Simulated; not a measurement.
# Mo3S: a trial structure relaxed

Where does Mo3S go from the start given, Na3As type (P6_3/mmc, No. 194)?


Program: an electronic-structure code. Level of theory: DFT PBE, scalar-relativistic, plane waves, PAW. These are calculated values, not measurements.

## Step 1: The system as given

It takes space group P6_3/mmc (No. 194, hexagonal). Conventional cell: a = 4.638 Å, b = 4.638 Å, c = 8.103 Å, α = 90.00°, β = 90.00°, γ = 120.00°. Mo (site symmetry -6m2) is surrounded by 3 S at 2.68 Å and 6 Mo at 3.00 Å. Mo (site symmetry 3m) is surrounded by 4 S at 2.70 to 3.00 Å and 7 Mo at 2.70 to 3.00 Å. Around S (site symmetry -6m2) lie 11 Mo at 2.68 to 3.00 Å.

Coordinates:

```cif
data_structure
_symmetry_space_group_name_H-M 'P 1'
_symmetry_Int_Tables_number 1
_cell_length_a 4.6380
_cell_length_b 4.6380
_cell_length_c 8.1028
_cell_angle_alpha 90.000
_cell_angle_beta 90.000
_cell_angle_gamma 120.000
_cell_volume 150.95
loop_
_atom_site_label
_atom_site_type_symbol
_atom_site_fract_x
_atom_site_fract_y
_atom_site_fract_z
_atom_site_occupancy
Mo1 Mo 0.00000 0.00000 0.25000 1
Mo2 Mo 0.00000 0.00000 0.75000 1
Mo3 Mo 0.33333 0.66667 0.58330 1
Mo4 Mo 0.66667 0.33333 0.08330 1
Mo5 Mo 0.33333 0.66667 0.91670 1
Mo6 Mo 0.66667 0.33333 0.41670 1
S1 S 0.33333 0.66667 0.25000 1
S2 S 0.66667 0.33333 0.75000 1
```

## Step 2: Quick check of gap, pressure and forces

input.yaml reads:

```yaml
crystal:
  lattice:
    - [4.6380306708, 0.0, 0.0]
    - [-2.3190153354, 4.0166523845, 0.0]
    - [0.0, 0.0, 8.1027541047]
  atoms:
    - { symbol: Mo, position: [0.0, 0.0, 0.25], spin: 1.0 }
    - { symbol: Mo, position: [0.0, 0.0, 0.75], spin: 1.0 }
    - { symbol: Mo, position: [0.3333333333, 0.6666666667, 0.5833], spin: 1.0 }
    - { symbol: Mo, position: [0.6666666667, 0.3333333333, 0.0833], spin: 1.0 }
    - { symbol: Mo, position: [0.3333333333, 0.6666666667, 0.9167], spin: 1.0 }
    - { symbol: Mo, position: [0.6666666667, 0.3333333333, 0.4167], spin: 1.0 }
    - { symbol: S, position: [0.3333333333, 0.6666666667, 0.25] }
    - { symbol: S, position: [0.6666666667, 0.3333333333, 0.75] }
basis:
  ecutwfc: 420
kpoints:
  mp_grid: { grid: [6, 6, 2] }
hamiltonian:
  xc: pbe
scf:
  occupations: { method: gaussian, width: 0.1 }
  lower_state_search: "off"
output:
  forces: true
  stress: true
  eigenvalues: true
  populations: true
magnetization:
  spin_polarized: true
```

Launch:

```bash
$ dft run input.yaml --threads 1 --pin off --max-ram 2560MiB --backend cpu --events-out ev --progress --plain --runs-dir out
```

The program printed (excerpt; [...] marks lines left out):

```text
Warning: RAYON_NUM_THREADS=1 ignored (pool sized by the plan → 1); use --threads N
[...]
Pseudopotentials: kind: paw
Pseudopotential: Mo, paw, valence charge 14, recommended cutoff 420 eV (normal), Mo.paw
Pseudopotential: S, paw, valence charge 6, recommended cutoff 420 eV (normal), S.paw
Functional definition: PBE
[...]
Crystal: 8 atoms, lattice volume = 150.949 Å³
Basis set: ecut = 420 eV, 2949 PW (Γ), exchange–correlation on 64×64×120 points (8 copies of the dense FFT grid, shifted against one another)
Bands: 62, of which v1, the nominal top of the filled ones, is band 48 counted from 1 (47 counted from 0)
Symmetry: 24 space group operations
Space group: P63/mmc (ITA 194), of the structure as read, at distance tolerance 5.3e-5 Å
Magnetic group: BNS 194.263 (UNI 1493), of the structure as read, at distance tolerance 5.3e-5 Å
k-points: 14 of 72
[...]
WARN: the starting moments were not kept: the SCF closed with an absolute magnetisation of 7.6e-6 μB, where they sum to 6 μB in size (6 sites). That is at most 0.1 of that sum. Measured as dr2_m measures the in/out step, that magnetisation stands 3.0e-12 eV from none, at or under the [...]
  atom   4  Mo     0.00000000    -0.00000000    -0.22517039
  atom   5  Mo     0.00000000     0.00000000     0.22517039
  atom   6  Mo     0.00000000    -0.00000000     0.22517039
  atom   7  S     -0.00000000     0.00000000     0.00000000
  atom   8  S      0.00000000    -0.00000000     0.00000000
[...]
--- Stress (GPa, compression-positive) ---
      -21.670618      -0.000000       0.000000
        0.000000     -21.670618       0.000000
        0.000000       0.000000     -33.174406
  P = ⅓ Tr σ = -25.5052 GPa (-255.052 kbar)
--- Band table (eV; the first three rows and the last of 28) ---
[...]
--- Löwdin populations: 8 sites ---
  site symbol       q [e]    m [muB]
     0     Mo     13.8661    -0.0000
     1     Mo     13.8661    -0.0000
     2     Mo     13.8689    -0.0000
     3     Mo     13.8689    -0.0000
     4     Mo     13.8689    -0.0000
     5     Mo     13.8689    -0.0000
     6      S      6.0633    -0.0000
     7      S      6.0633    -0.0000
  spilling = 0.006935 (of n_electrons = 96.000000)
```

Run time: 43 s. Hardware: 1 thread of Arm Neoverse V1, shared host; peak memory 0.51 GiB.

Per atom:

| atom | Löwdin electrons |
| --- | --- |
| Mo1 | 13.87 |
| Mo2 | 13.87 |
| Mo3 | 13.87 |
| Mo4 | 13.87 |
| Mo5 | 13.87 |
| Mo6 | 13.87 |
| S7 | 6.06 |
| S8 | 6.06 |

The Löwdin counts miss 0.67 of the 96 electrons, which the atomic orbitals do not span, so they are no charges.

From the probe: pressure -25.5 GPa, largest force 0.23 eV/Å, gap on this mesh none (metal). With stress or forces this large, a rough relaxation on a coarse mesh goes ahead of the careful one.

[end of part 1 of 4]
